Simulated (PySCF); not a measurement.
**One shape, several levels: triplet NbNH2SCl2**

Aim: a comparison of 6 runs (UHF/STO-3G, UHF/3-21G, U-wB97X/def2-SVP, UB2PLYP/def2-SVP, UM06-2X/def2-SVP, UPBE0/def2-SVP) of triplet NbNH2SCl2. 

The results are computed with PySCF 2.14.0.

1 further run of the same task is left out (set aside as unsound or not needed).

**1. Starting point**

NbNH2SCl2 has 7 atoms, charge 0, and is taken as a triplet. As SMILES of the parent species, `[NH2][Nb](=[S])([Cl])[Cl]`. The shape is that of a PBE0-D4/def2-TZVP optimisation. This is one conformer, not always the lowest. That shape belongs to the parent species and isn't relaxed for this state.

Bond lengths: N1–Nb2 1.931 Å, Nb2–S3 2.125 Å, Nb2–Cl4 2.286 Å, Nb2–Cl5 2.286 Å, N1–H6 1.013 Å, N1–H7 1.009 Å. Angles: N1–Nb2–S3 104.7°, N1–Nb2–Cl4 109.5°, N1–Nb2–Cl5 109.5°, S3–Nb2–Cl4 111.0°, S3–Nb2–Cl5 111.0°, Cl4–Nb2–Cl5 111.0°, Nb2–N1–H6 121.8°, Nb2–N1–H7 127.0°, H6–N1–H7 111.2°.

**2. The energy at UHF/STO-3G (run 1)**

The input, job.py:

```python
from pyscf import gto, scf

molecule = gto.M(
    atom='''
N     -0.646400     0.542000     0.883600
Nb     0.387600    -0.331300    -0.493500
S      1.662100    -1.667900     0.556800
Cl    -1.014700    -1.468900    -1.895500
Cl     1.603500     1.228400    -1.640300
H     -1.345700     1.241700     0.664100
H     -0.585300     0.388000     1.879100
''',
    spin=2,
    verbose=3,
    max_memory=1860,
    basis='sto-3g',
)

mf = scf.UHF(molecule)
mf.conv_tol = 1e-10
mf.kernel()
if not mf.converged:
    mf = mf.newton().run(mf.mo_coeff, mf.mo_occ)

energy = mf.e_tot
print(f'total energy: {energy:.8f} hartree')
```

The run is started by

```
$ OMP_NUM_THREADS=1 python job.py
```

Output:

```text
WARN: HOMO -0.197541539927229 >= LUMO -0.466888782502192

converged SCF energy = -5073.49024791167  <S^2> = 2.0127162  2S+1 = 3.0084655
total energy: -5073.49024791 hartree
```

Run time: 2.1 s. Hardware: 1 thread of Arm Neoverse V1, shared host; peak memory 0.12 GiB.

**3. A single-point energy at UHF/3-21G (run 2)**

The input, job.py:

```python
from pyscf import gto, scf

mol = gto.M(
    atom=[
    ('N', (-0.646400, 0.542000, 0.883600)),
    ('Nb', (0.387600, -0.331300, -0.493500)),
    ('S', (1.662100, -1.667900, 0.556800)),
    ('Cl', (-1.014700, -1.468900, -1.895500)),
    ('Cl', (1.603500, 1.228400, -1.640300)),
    ('H', (-1.345700, 1.241700, 0.664100)),
    ('H', (-0.585300, 0.388000, 1.879100)),
],
    basis='3-21g',
    verbose=3,
    spin=2,
    charge=0,
    max_memory=1860,
)

mf = scf.UHF(mol)
mf.conv_tol = 1e-10
mf.kernel()
if not mf.converged:
    mf = mf.newton().run(mf.mo_coeff, mf.mo_occ)

e_tot = mf.e_tot
print(f'total energy: {e_tot:.8f} hartree')
```

The run is started by

```
$ OMP_NUM_THREADS=1 python job.py
```

Output:

```text
WARN: HOMO -0.146678570652862 >= LUMO -0.382149653051569

converged SCF energy = -5101.2202565937  <S^2> = 2.0750362  2S+1 = 3.0496139
total energy: -5101.22025659 hartree
```

Wall time 5.4 s (1 thread of Arm Neoverse V1, shared host); peak memory 0.16 GiB.

Runs 3 to 5 aren't shown in full; the table further down has their settings and results.

**4. A single-point energy at UPBE0/def2-SVP (core potential) (run 6)**

The input, run.py:

```python
from pyscf import gto, dft

system = gto.M(
    atom='''
N   -0.646400   0.542000   0.883600
Nb   0.387600  -0.331300  -0.493500
S    1.662100  -1.667900   0.556800
Cl  -1.014700  -1.468900  -1.895500
Cl   1.603500   1.228400  -1.640300
H   -1.345700   1.241700   0.664100
H   -0.585300   0.388000   1.879100
''',
    max_memory=1860,
    ecp={'Nb': 'def2-svp'},
    charge=0,
    spin=2,
    verbose=3,
    basis='def2-svp',
)

calc0 = dft.UKS(system)
calc0.xc = 'pbe0'
calc0.conv_tol = 1e-10
calc0.grids.level = 5
calc0.kernel()
if not calc0.converged:
    calc0 = calc0.newton().run(calc0.mo_coeff, calc0.mo_occ)

etot = calc0.e_tot
print('Final energy', etot)
```

The run is started by

```
$ OMP_NUM_THREADS=1 python run.py
```

Output:

```text
WARN: HOMO -0.491622483991657 >= LUMO -0.551532182016834

WARN: HOMO 0.121940774688075 >= LUMO 0.115018986199481

WARN: HOMO -0.0159007127766367 >= LUMO -0.304272924626675

WARN: HOMO -0.132614107331187 >= LUMO -0.226525943401036

WARN: HOMO -0.167554451783566 >= LUMO -0.254797532332708

WARN: HOMO -0.169366564303132 >= LUMO -0.255750427829158

WARN: HOMO -0.170280579331354 >= LUMO -0.240803220029271

WARN: HOMO -0.172686943172486 >= LUMO -0.230956140485212

WARN: HOMO -0.177178068791648 >= LUMO -0.233103247631007

WARN: HOMO -0.177845864908626 >= LUMO -0.227536783269606

WARN: HOMO -0.177774856811006 >= LUMO -0.225225298329462

WARN: HOMO -0.178307011186028 >= LUMO -0.224677233358072

WARN: HOMO -0.178232998534398 >= LUMO -0.22491171218801

WARN: HOMO -0.178371190697106 >= LUMO -0.224826269523554

WARN: HOMO -0.178324820397599 >= LUMO -0.224836851062392

WARN: HOMO -0.178342969889215 >= LUMO -0.224851148402983

WARN: HOMO -0.178340001466097 >= LUMO -0.2248490632265

WARN: HOMO -0.178340404265107 >= LUMO -0.224844559545787

WARN: HOMO -0.178341412075312 >= LUMO -0.224845323928577

WARN: HOMO -0.178341309882995 >= LUMO -0.224843893045175

WARN: HOMO -0.178341325585691 >= LUMO -0.224843926319629

WARN: HOMO -0.178341539199735 >= LUMO -0.224843543565434

WARN: HOMO -0.178341001260556 >= LUMO -0.22484231927757

WARN: HOMO -0.178339929237417 >= LUMO -0.224843246514205

WARN: HOMO -0.178341825320317 >= LUMO -0.224843159197583

WARN: HOMO -0.178340822807748 >= LUMO -0.224842817482482

WARN: HOMO -0.178341296744861 >= LUMO -0.224843222944514

converged SCF energy = -1430.66551389543  <S^2> = 2.0075149  2S+1 = 3.0050058
Final energy -1430.6655138954313
```

Run time: 2 min. Hardware: 1 thread of Arm Neoverse V1, shared host; peak memory 0.62 GiB.

**5. Overview of the runs**

| run | level | core potential | integration grid | energy (Eh) | dipole moment (D) | HOMO energy (eV) | LUMO energy (eV) | wall time |
| --- | --- | --- | --- | --- | --- | --- | --- | --- |
| 1 | UHF/STO-3G | – | – | -5073.490248 | 4.35 | -5.96 | 1.53 | 2.1 s |
| 2 | UHF/3-21G | – | – | -5101.220257 | 10.06 | -8.67 | -2.67 | 5.4 s |
| 3 | U-wB97X/def2-SVP (core potential) | def2-svp | 5 | -1431.145743 | 3.04 | -7.28 | -4.10 | 4.4 min |
| 4 | UB2PLYP/def2-SVP (core potential) | def2-svp | 5 | -1430.558481 | 2.99 | -6.31 | -4.64 | 2.7 min |
| 5 | UM06-2X/def2-SVP (core potential) | def2-svp | 5 | -1431.003266 | 3.02 | -6.22 | -5.19 | 8.2 min |
| 6 | UPBE0/def2-SVP (core potential) | def2-svp | 5 | -1430.665514 | 2.88 | -4.85 | – | 2 min |

**6. Outcome**

| quantity | value |
| --- | --- |
| run 6: total energy | -1430.66551 Eh |
| run 6: dipole moment | 2.88 D |
| run 6: HOMO energy (highest over α and β) | -4.85 eV |
| run 6: ⟨S²⟩ | 2.008 |

**Reading.** The dipole moment (its size) runs from 2.88 D (UPBE0/def2-SVP) to 10.06 D (UHF/3-21G). The two ends differ in method and basis and core potential. So wide a spread suggests that the runs ended on unlike SCF solutions, not only an effect of the method. Totals of different functionals can't be ranked against each other. Some runs of one species differ in core potentials or relativity; totals across that change don't compare. In run 1 the basis is minimal, so the values are rough. In runs 1, 2 relativity is left out where basis or elements ask for it. All runs together took 17 min, the longest 8.2 min.
